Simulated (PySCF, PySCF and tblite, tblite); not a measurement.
**C₂H₈OSi: conformers and averaged spectra**

Aim: find the conformers of C₂H₈OSi (`CO[SiH2]C`), weigh them, and average their properties.

Computed with tblite 0.8.0 (tight binding) and PySCF 2.14.0 (DFT, with response routines of our own); each step states its level. Atoms count from 0 throughout.

## 1. The molecule as given

12 atoms, charge 0, multiplicity 1; geometry from: MMFF94s geometry.

Bonds of the start (Å): C0–H4 1.10, C0–H5 1.10, C0–H6 1.09, C0–O1 1.41, C3–H10 1.09, C3–H11 1.11, C3–H9 1.08, O1–Si2 1.67, Si2–C3 1.84, Si2–H7 1.49, Si2–H8 1.48.

## 2. GFN2-xTB relaxation, conformer 1

The job: settings as JSON, then the geometry in Å.

```
{"job": {"xc": "GFN2-xTB", "basis": "xTB", "kind": "relax"}, "charge": 0, "multiplicity": 1}
C     -2.103700    -0.400800    -0.125400
O     -0.744000    -0.655500    -0.376200
Si     0.395600     0.409100     0.234200
C      2.123800    -0.057600    -0.174200
H     -2.699100    -1.201200    -0.578300
H     -2.427400     0.549400    -0.581600
H     -2.332700    -0.391000     0.945200
H      0.096000     1.758600    -0.324700
H      0.213000     0.496400     1.701900
H      2.279500    -0.118100    -1.242700
H      2.833000     0.658300     0.239400
H      2.367400    -1.048100     0.256400
```

On the command line:

```console
OMP_NUM_THREADS=1 python ens_run.py task.json out
```

The driver reads the study from task.json and runs its stages one after another.

What it wrote:

```text
step      E/eV     max force
  0    -386.09115    1.891
  1    -386.15759    0.557
  2    -386.16945    0.312
  3    -386.18024    0.321
  4    -386.18548    0.245
  5    -386.19141    0.165
  6    -386.19521    0.150
  7    -386.19862    0.144
  8    -386.20148    0.120
  9    -386.20421    0.134
 10    -386.20684    0.127
 11    -386.20997    0.158
 12    -386.21423    0.237
 13    -386.22008    0.260
 14    -386.22713    0.245
 15    -386.23432    0.262
 16    -386.24097    0.252
 17    -386.24599    0.205
 18    -386.24861    0.110
 19    -386.24978    0.082
 20    -386.25038    0.055
 21    -386.25082    0.053
 22    -386.25115    0.040
 23    -386.25137    0.032
 24    -386.25137    0.032
 25    -386.25145    0.026
 26    -386.25168    0.032
 27    -386.25172    0.027
 28    -386.25183    0.023
 29    -386.25189    0.019
 30    -386.25192    0.012
 31    -386.25193    0.010
 32    -386.25194    0.007
 33    -386.25194    0.005
 34    -386.25195    0.004
 35    -386.25195    0.004
```

The energy fell by 0.161 eV, and the atoms moved 0.18 Å (root mean square).

GFN2-xTB relaxation, conformer 2:

The job: settings as JSON, then the geometry in Å.

```
{"job": {"xc": "GFN2-xTB", "basis": "xTB", "kind": "relax"}, "charge": 0, "multiplicity": 1}
C      1.826000    -0.134400    -0.587200
O      0.969500     0.900400    -0.100100
Si    -0.339200     0.464700     0.830700
C     -1.750800    -0.178700    -0.191800
H      1.271400    -0.805100    -1.251800
H      2.267800    -0.702300     0.228700
H      2.624300     0.340200    -1.163200
H      0.084800    -0.556700     1.810800
H     -0.792100     1.655200     1.589900
H     -2.606600    -0.451600     0.454400
H     -2.095400     0.554300    -0.912400
H     -1.458600    -1.086600    -0.734000
```

What it wrote:

```text
step      E/eV     max force
  0    -386.04132    1.340
  1    -386.09365    0.594
  2    -386.10669    0.366
  3    -386.11654    0.383
  4    -386.12681    0.375
  5    -386.13828    0.292
  6    -386.14942    0.347
  7    -386.15917    0.286
  8    -386.16684    0.245
  9    -386.17198    0.210
 10    -386.17559    0.211
 11    -386.17906    0.176
 12    -386.18234    0.178
 13    -386.18520    0.153
 14    -386.18747    0.141
 15    -386.18946    0.128
 16    -386.19153    0.163
 17    -386.19379    0.147
 18    -386.19590    0.132
 19    -386.19764    0.106
 20    -386.19912    0.098
 21    -386.20051    0.106
 22    -386.20176    0.087
 23    -386.20264    0.079
 24    -386.20326    0.056
 25    -386.20383    0.060
 26    -386.20430    0.054
 27    -386.20457    0.037
 28    -386.20457    0.037
 29    -386.20465    0.027
 30    -386.20484    0.029
 31    -386.20492    0.032
 32    -386.20513    0.037
 33    -386.20527    0.034
 34    -386.20539    0.036
 35    -386.20550    0.032
 36    -386.20563    0.030
 37    -386.20574    0.028
 38    -386.20584    0.028
 39    -386.20595    0.031
 40    -386.20609    0.038
 41    -386.20627    0.039
 42    -386.20645    0.042
 43    -386.20661    0.037
 44    -386.20679    0.036
 45    -386.20699    0.045
 46    -386.20723    0.041
 47    -386.20749    0.043
 48    -386.20783    0.052
 49    -386.20827    0.059
 50    -386.20882    0.062
 51    -386.20931    0.058
 52    -386.20963    0.064
 53    -386.20993    0.062
 54    -386.21032    0.056
 55    -386.21072    0.063
 56    -386.21102    0.047
 57    -386.21125    0.040
 58    -386.21143    0.040
 59    -386.21158    0.030
 60    -386.21169    0.023
 61    -386.21175    0.016
 62    -386.21178    0.013
 63    -386.21180    0.009
 64    -386.21181    0.009
 65    -386.21183    0.011
 66    -386.21185    0.014
 67    -386.21187    0.013
 68    -386.21190    0.012
 69    -386.21192    0.011
 70    -386.21194    0.012
 71    -386.21196    0.013
 72    -386.21199    0.017
 73    -386.21203    0.016
 74    -386.21207    0.015
 75    -386.21211    0.017
 76    -386.21216    0.021
 77    -386.21222    0.020
 78    -386.21227    0.020
 79    -386.21230    0.016
 80    -386.21233    0.018
 81    -386.21237    0.019
 82    -386.21242    0.015
 83    -386.21246    0.012
 84    -386.21248    0.009
 85    -386.21249    0.008
 86    -386.21250    0.009
 87    -386.21251    0.007
 88    -386.21252    0.008
 89    -386.21253    0.009
 90    -386.21254    0.012
 91    -386.21256    0.014
 92    -386.21259    0.013
 93    -386.21264    0.011
 94    -386.21267    0.009
 95    -386.21269    0.007
 96    -386.21269    0.005
 97    -386.21270    0.005
 98    -386.21270    0.004
 99    -386.21271    0.005
100    -386.21271    0.005
101    -386.21271    0.004
102    -386.21272    0.004
103    -386.21272    0.005
104    -386.21273    0.006
105    -386.21273    0.004
106    -386.21273    0.002
```

The energy fell by 0.171 eV, and the atoms moved 0.24 Å (root mean square).

## 3. DFT optimisation, start 1: PBE0-D3(BJ)/def2-SVP

The job: settings as JSON, then the geometry in Å.

```
{"job": {"kind": "geom", "xc": "PBE0", "basis": "def2-SVP", "d3": "d3bj", "grid": 1, "maxiter": 40}, "charge": 0, "multiplicity": 1}
C     -2.068166    -0.451287    -0.161277
O     -0.678726    -0.478500    -0.259016
Si     0.389143     0.588165     0.340491
C      1.847375     0.447726    -0.849344
H     -2.461820    -1.328308    -0.676754
H     -2.474671     0.450913    -0.625321
H     -2.386935    -0.475402     0.883869
H     -0.179839     1.943541     0.360968
H      0.762298     0.236517     1.718267
H      1.563463     0.701588    -1.865798
H      2.636298     1.127464    -0.545572
H      2.260823    -0.555820    -0.863155
```

What it wrote:

```text
step      E/eV     max force
  0    -12116.17326   1.4294
  1    -12116.27705   0.5514
  2    -12116.28163   0.8063
  3    -12116.27349   0.4727
  4    -12116.29397   0.2143
  5    -12116.29524   0.1368
  6    -12116.29637   0.2406
  7    -12116.29532   0.3815
  8    -12116.30050   0.0413
  9    -12116.30204   0.1489
 10    -12116.30294   0.1002
 11    -12116.30395   0.0496
 12    -12116.30446   0.0500
 13    -12116.30468   0.0412
 14    -12116.30491   0.0376
 15    -12116.30499   0.0171
```

Wall time 45 s (1 thread of Arm Neoverse V1, shared host); peak memory 0.39 GiB.

The energy fell by 0.132 eV, and the atoms moved 0.27 Å (root mean square).

## 4. DFT optimisation, start 2: PBE0-D3(BJ)/def2-SVP

The job: settings as JSON, then the geometry in Å.

```
{"job": {"kind": "geom", "xc": "PBE0", "basis": "def2-SVP", "d3": "d3bj", "grid": 1, "maxiter": 40}, "charge": 0, "multiplicity": 1}
C      1.809831    -0.082111    -0.639821
O      1.009069     0.760163     0.130211
Si    -0.357835     0.435615     0.947855
C     -1.734478    -0.256082    -0.167944
H      1.236373    -0.540851    -1.449511
H      2.243571    -0.875705    -0.025649
H      2.615055     0.516562    -1.068355
H     -0.114032    -0.541914     2.018703
H     -0.635166     1.779308     1.433406
H     -2.681113    -0.310771     0.360354
H     -1.884937     0.373693    -1.041768
H     -1.505141    -1.258593    -0.523507
```

What it wrote:

```text
step      E/eV     max force
  0    -12116.14845   1.3330
  1    -12116.27059   0.5052
  2    -12116.25941   0.6303
  3    -12116.27741   0.2400
  4    -12116.28071   0.0814
  5    -12116.28163   0.0711
  6    -12116.28199   0.0316
  7    -12116.28211   0.0320
  8    -12116.28217   0.0241
```

Run time: 26 s. Hardware: 1 thread of Arm Neoverse V1, shared host; peak memory 0.39 GiB.

The energy fell by 0.134 eV, and the atoms moved 0.12 Å (root mean square).

## 5. Shieldings, conformer 1: PBE0/pcSseg-1

The job: settings as JSON, then the geometry in Å.

```
{"job": {"xc": "PBE0", "basis": "pcSseg-1", "kind": "nmr", "pop": true}, "charge": 0, "multiplicity": 1}
C     -2.094261    -0.488550    -0.094790
O     -0.775097    -0.369545    -0.539606
Si     0.350416     0.651561     0.146851
C      1.938726     0.442033    -0.801471
H     -2.608274    -1.249291    -0.702714
H     -2.655135     0.460228    -0.193389
H     -2.151342    -0.806697     0.963717
H     -0.137958     2.068361     0.080523
H      0.533875     0.303868     1.594425
H      1.799042     0.716708    -1.858155
H      2.729510     1.081523    -0.379011
H      2.279742    -0.603602    -0.759022
```

What it wrote:

```text
coarse grid: 9848 points
cycle   1  E = -445.3185647606  dE =  1.379e-01  |g| = 6.743e-01  |ddm| = 2.834e+00
cycle   2  E = -445.1885752360  dE =  1.300e-01  |g| = 1.065e+00  |ddm| = 1.471e+00
cycle   3  E = -445.4039754238  dE = -2.154e-01  |g| = 9.168e-02  |ddm| = 1.038e+00
cycle   4  E = -445.4054092598  dE = -1.434e-03  |g| = 3.685e-02  |ddm| = 8.479e-02
cycle   5  E = -445.4057433250  dE = -3.341e-04  |g| = 4.287e-03  |ddm| = 3.021e-02
cycle   6  E = -445.4057475973  dE = -4.272e-06  |g| = 7.390e-04  |ddm| = 4.220e-03
final grid: 88528 points
cycle   7  E = -445.4390484649  dE = -1.127e-05  |g| = 9.015e-03  |ddm| = 1.416e-02
cycle   8  E = -445.4390338286  dE =  1.464e-05  |g| = 1.276e-02  |ddm| = 1.301e-02
cycle   9  E = -445.4390638452  dE = -3.002e-05  |g| = 1.175e-03  |ddm| = 8.272e-03
cycle  10  E = -445.4390641400  dE = -2.947e-07  |g| = 9.865e-05  |ddm| = 1.008e-03
cycle  11  E = -445.4390641420  dE = -2.006e-09  |g| = 3.371e-05  |ddm| = 1.146e-04
cycle  12  E = -445.4390641422  dE = -2.284e-10  |g| = 1.010e-05  |ddm| = 3.446e-05
converged SCF energy = -445.4390641422

GIAO shielding tensors (ppm)
atom      isotropic    diamagn.    paramagn.     s11        s22        s33       span
  0 C      130.409     241.283    -110.874    102.627    104.930    183.669     81.042
  1 O      332.281     398.463     -66.182    294.640    350.059    352.143     57.503
  2 Si     358.945     880.695    -521.750    294.426    348.349    434.059    139.633
  3 C      188.040     254.840     -66.800    177.137    189.602    197.380     20.243
  4 H       27.480      27.523      -0.043     23.297     25.229     33.913     10.617
  5 H       27.744      28.050      -0.306     23.916     25.377     33.938     10.022
  6 H       27.761      28.540      -0.779     23.954     25.400     33.929      9.975
  7 H       26.483      29.845      -3.362     23.465     25.042     30.943      7.479
  8 H       26.487      30.186      -3.700     23.465     25.046     30.950      7.485
  9 H       30.743      30.168       0.574     26.589     28.346     37.293     10.705
 10 H       31.417      29.106       2.312     27.590     27.817     38.844     11.254
 11 H       30.751      30.918      -0.167     26.586     28.383     37.284     10.697
```

Wall time 11 s (1 thread of Arm Neoverse V1, shared host); peak memory 0.56 GiB.

This run: HOMO -7.90 eV, LUMO 1.00 eV; dipole 0.44 D.

The fields below are evaluated on a grid from the run's orbitals.

Frontier orbitals at PBE0/pcSseg-1, with the share of their density that lies nearest to each atom:

| orbital | energy (eV) | lies on |
| --- | --- | --- |
| HOMO | -7.90 | O1 55 %; H7, H8 about 11 % each; H5, H6 about 8 % each |
| LUMO | 1.00 | H7, H8 about 17 % each; Si2 17 %; O1 11 % |

ELF in a plane through or near 6 of the atoms.

Ten even steps from ' ' (0.00) to '@' (1.00):
```
                                                        
                                                        
                                                        
                                                        
                        ......                          
                      ..::::::..                        
          ==++::    ..::--==--::                        
        **@@@@%%::::::  ........    ..::..              
      ..@@@@@@@@****##..**##..--....==++==..            
      ..%%@@@@@@**##@@::**==::##++====++**::            
        ==%%@@##++..%%%%..--####**%%..%%----            
        ..::==++....****..==##::--##--==@@%%++..        
          ..::++****==..  --##%%%%==++@@@@@@@@++        
            ..--==--..    ::**%%**..--@@@@@@@@++        
                ..          ::==::    ##@@@@@@::        
                              ..      ==@@@@==          
                                        ..              
                                                        
                                                        
                                                        
```
The map spans 11.0 Å across and 8.1 Å up, centred on the molecule. Atoms in the plane (x, y in Å): C0 (2.1, -0.3), O1 (0.8, -0.6), Si2 (-0.5, 0.6), C3 (-2.1, -0.4), H4 (2.7, -1.2), H10 (-2.9, 0.4).

On the surface of density 0.002 e/bohr³ the electrostatic potential runs from -1.37 V near O1 to 1.01 V near H10.

## 6. Single-point energy, conformer 1: PBE0/def2-TZVP

Changed since step 5:

```diff
@@ -1,2 +1,2 @@
-{"job": {"xc": "PBE0", "basis": "pcSseg-1", "kind": "nmr", "pop": true}, "charge": 0, "multiplicity": 1}
+{"job": {"xc": "PBE0", "basis": "def2-TZVP", "kind": "sp"}, "charge": 0, "multiplicity": 1}
 C     -2.094261    -0.488550    -0.094790
```

What it wrote:

```text
coarse grid: 9848 points
cycle   1  E = -445.4577983876  dE =  1.249e-01  |g| = 6.962e-01  |ddm| = 2.319e+00
cycle   2  E = -445.3041337224  dE =  1.537e-01  |g| = 1.134e+00  |ddm| = 1.209e+00
cycle   3  E = -445.5472689884  dE = -2.431e-01  |g| = 1.020e-01  |ddm| = 8.605e-01
cycle   4  E = -445.5489942180  dE = -1.725e-03  |g| = 4.269e-02  |ddm| = 7.731e-02
cycle   5  E = -445.5494290536  dE = -4.348e-04  |g| = 5.123e-03  |ddm| = 2.877e-02
cycle   6  E = -445.5494350733  dE = -6.020e-06  |g| = 8.884e-04  |ddm| = 3.931e-03
final grid: 88528 points
cycle   7  E = -445.5437810594  dE = -3.145e-05  |g| = 8.373e-03  |ddm| = 2.896e-02
cycle   8  E = -445.5437690808  dE =  1.198e-05  |g| = 1.162e-02  |ddm| = 9.807e-03
cycle   9  E = -445.5437942637  dE = -2.518e-05  |g| = 1.275e-03  |ddm| = 6.065e-03
cycle  10  E = -445.5437945842  dE = -3.205e-07  |g| = 1.381e-04  |ddm| = 8.505e-04
cycle  11  E = -445.5437945888  dE = -4.608e-09  |g| = 3.581e-05  |ddm| = 1.209e-04
cycle  12  E = -445.5437945891  dE = -2.753e-10  |g| = 1.263e-05  |ddm| = 2.966e-05
converged SCF energy = -445.5437945891
```

Run time: 4.8 s. Hardware: 1 thread of Arm Neoverse V1, shared host; peak memory 0.74 GiB.

Key values: HOMO -7.93 eV, LUMO 0.71 eV; dipole 0.23 D.

## 7. Shieldings, conformer 2: PBE0/pcSseg-1

The job: settings as JSON, then the geometry in Å.

```
{"job": {"xc": "PBE0", "basis": "pcSseg-1", "kind": "nmr", "pop": false}, "charge": 0, "multiplicity": 1}
C      1.794088    -0.102014    -0.632588
O      1.007351     0.848116     0.024022
Si    -0.359770     0.477090     0.905613
C     -1.713880    -0.235468    -0.172775
H      1.257755    -0.585416    -1.471886
H      2.143637    -0.901237     0.049389
H      2.683433     0.396561    -1.048740
H     -0.009883    -0.508951     1.981895
H     -0.795801     1.760762     1.522637
H     -2.625703    -0.407010     0.422752
H     -1.964778     0.456685    -0.992261
H     -1.415252    -1.199805    -0.614084
```

What it wrote:

```text
coarse grid: 9848 points
cycle   1  E = -445.3182236136  dE =  1.306e-01  |g| = 6.718e-01  |ddm| = 2.839e+00
cycle   2  E = -445.1992765642  dE =  1.189e-01  |g| = 1.040e+00  |ddm| = 1.396e+00
cycle   3  E = -445.4027800105  dE = -2.035e-01  |g| = 9.785e-02  |ddm| = 9.710e-01
cycle   4  E = -445.4044955451  dE = -1.716e-03  |g| = 3.599e-02  |ddm| = 8.893e-02
cycle   5  E = -445.4048156878  dE = -3.201e-04  |g| = 4.673e-03  |ddm| = 3.159e-02
cycle   6  E = -445.4048205553  dE = -4.868e-06  |g| = 4.688e-04  |ddm| = 4.694e-03
final grid: 88528 points
cycle   7  E = -445.4380170055  dE = -9.139e-06  |g| = 9.532e-03  |ddm| = 1.414e-02
cycle   8  E = -445.4379990287  dE =  1.798e-05  |g| = 1.376e-02  |ddm| = 1.385e-02
cycle   9  E = -445.4380343671  dE = -3.534e-05  |g| = 1.198e-03  |ddm| = 8.770e-03
cycle  10  E = -445.4380346730  dE = -3.058e-07  |g| = 1.003e-04  |ddm| = 1.008e-03
cycle  11  E = -445.4380346751  dE = -2.121e-09  |g| = 2.954e-05  |ddm| = 1.174e-04
cycle  12  E = -445.4380346753  dE = -1.742e-10  |g| = 9.837e-06  |ddm| = 3.250e-05
converged SCF energy = -445.4380346753

GIAO shielding tensors (ppm)
atom      isotropic    diamagn.    paramagn.     s11        s22        s33       span
  0 C      131.393     243.579    -112.186    103.381    108.066    182.732     79.351
  1 O      330.397     395.937     -65.541    264.085    358.154    368.952    104.866
  2 Si     359.376     879.785    -520.409    303.981    346.525    427.622    123.640
  3 C      187.921     255.966     -68.045    177.259    189.545    196.958     19.699
  4 H       27.773      30.170      -2.397     23.411     26.314     33.593     10.183
  5 H       27.899      29.044      -1.145     24.426     25.381     33.889      9.463
  6 H       27.487      27.617      -0.130     23.360     25.233     33.868     10.508
  7 H       26.406      29.518      -3.112     22.955     25.244     31.019      8.063
  8 H       26.492      29.094      -2.602     22.906     25.118     31.452      8.546
  9 H       31.451      29.410       2.041     27.719     27.938     38.698     10.979
 10 H       30.952      30.898       0.054     26.999     28.229     37.627     10.628
 11 H       30.682      32.028      -1.346     26.487     29.031     36.529     10.042
```

It took 5.9 s on 1 thread of Arm Neoverse V1, shared host; peak memory 0.55 GiB.

This run: HOMO -7.89 eV, LUMO 1.10 eV; dipole 1.54 D.

## 8. Single-point energy, conformer 2: PBE0/def2-TZVP

Changed since step 7:

```diff
@@ -1,2 +1,2 @@
-{"job": {"xc": "PBE0", "basis": "pcSseg-1", "kind": "nmr", "pop": false}, "charge": 0, "multiplicity": 1}
+{"job": {"xc": "PBE0", "basis": "def2-TZVP", "kind": "sp"}, "charge": 0, "multiplicity": 1}
 C      1.794088    -0.102014    -0.632588
```

What it wrote:

```text
coarse grid: 9848 points
cycle   1  E = -445.4572015454  dE =  1.180e-01  |g| = 6.940e-01  |ddm| = 2.314e+00
cycle   2  E = -445.3159664620  dE =  1.412e-01  |g| = 1.108e+00  |ddm| = 1.207e+00
cycle   3  E = -445.5458986763  dE = -2.299e-01  |g| = 1.081e-01  |ddm| = 8.596e-01
cycle   4  E = -445.5479235068  dE = -2.025e-03  |g| = 4.196e-02  |ddm| = 8.137e-02
cycle   5  E = -445.5483461614  dE = -4.227e-04  |g| = 5.549e-03  |ddm| = 2.905e-02
cycle   6  E = -445.5483528955  dE = -6.734e-06  |g| = 5.845e-04  |ddm| = 4.374e-03
final grid: 88528 points
cycle   7  E = -445.5426551178  dE = -2.851e-05  |g| = 9.035e-03  |ddm| = 2.908e-02
cycle   8  E = -445.5426395983  dE =  1.552e-05  |g| = 1.284e-02  |ddm| = 1.058e-02
cycle   9  E = -445.5426706001  dE = -3.100e-05  |g| = 1.326e-03  |ddm| = 6.646e-03
cycle  10  E = -445.5426709480  dE = -3.479e-07  |g| = 1.412e-04  |ddm| = 8.924e-04
cycle  11  E = -445.5426709527  dE = -4.696e-09  |g| = 3.321e-05  |ddm| = 1.219e-04
cycle  12  E = -445.5426709529  dE = -2.420e-10  |g| = 1.131e-05  |ddm| = 2.939e-05
converged SCF energy = -445.5426709529
```

Wall time 4.9 s (1 thread of Arm Neoverse V1, shared host); peak memory 0.75 GiB.

In short: HOMO -7.91 eV, LUMO 0.83 eV; dipole 1.42 D.

(Part 1 of 4 ends here.)
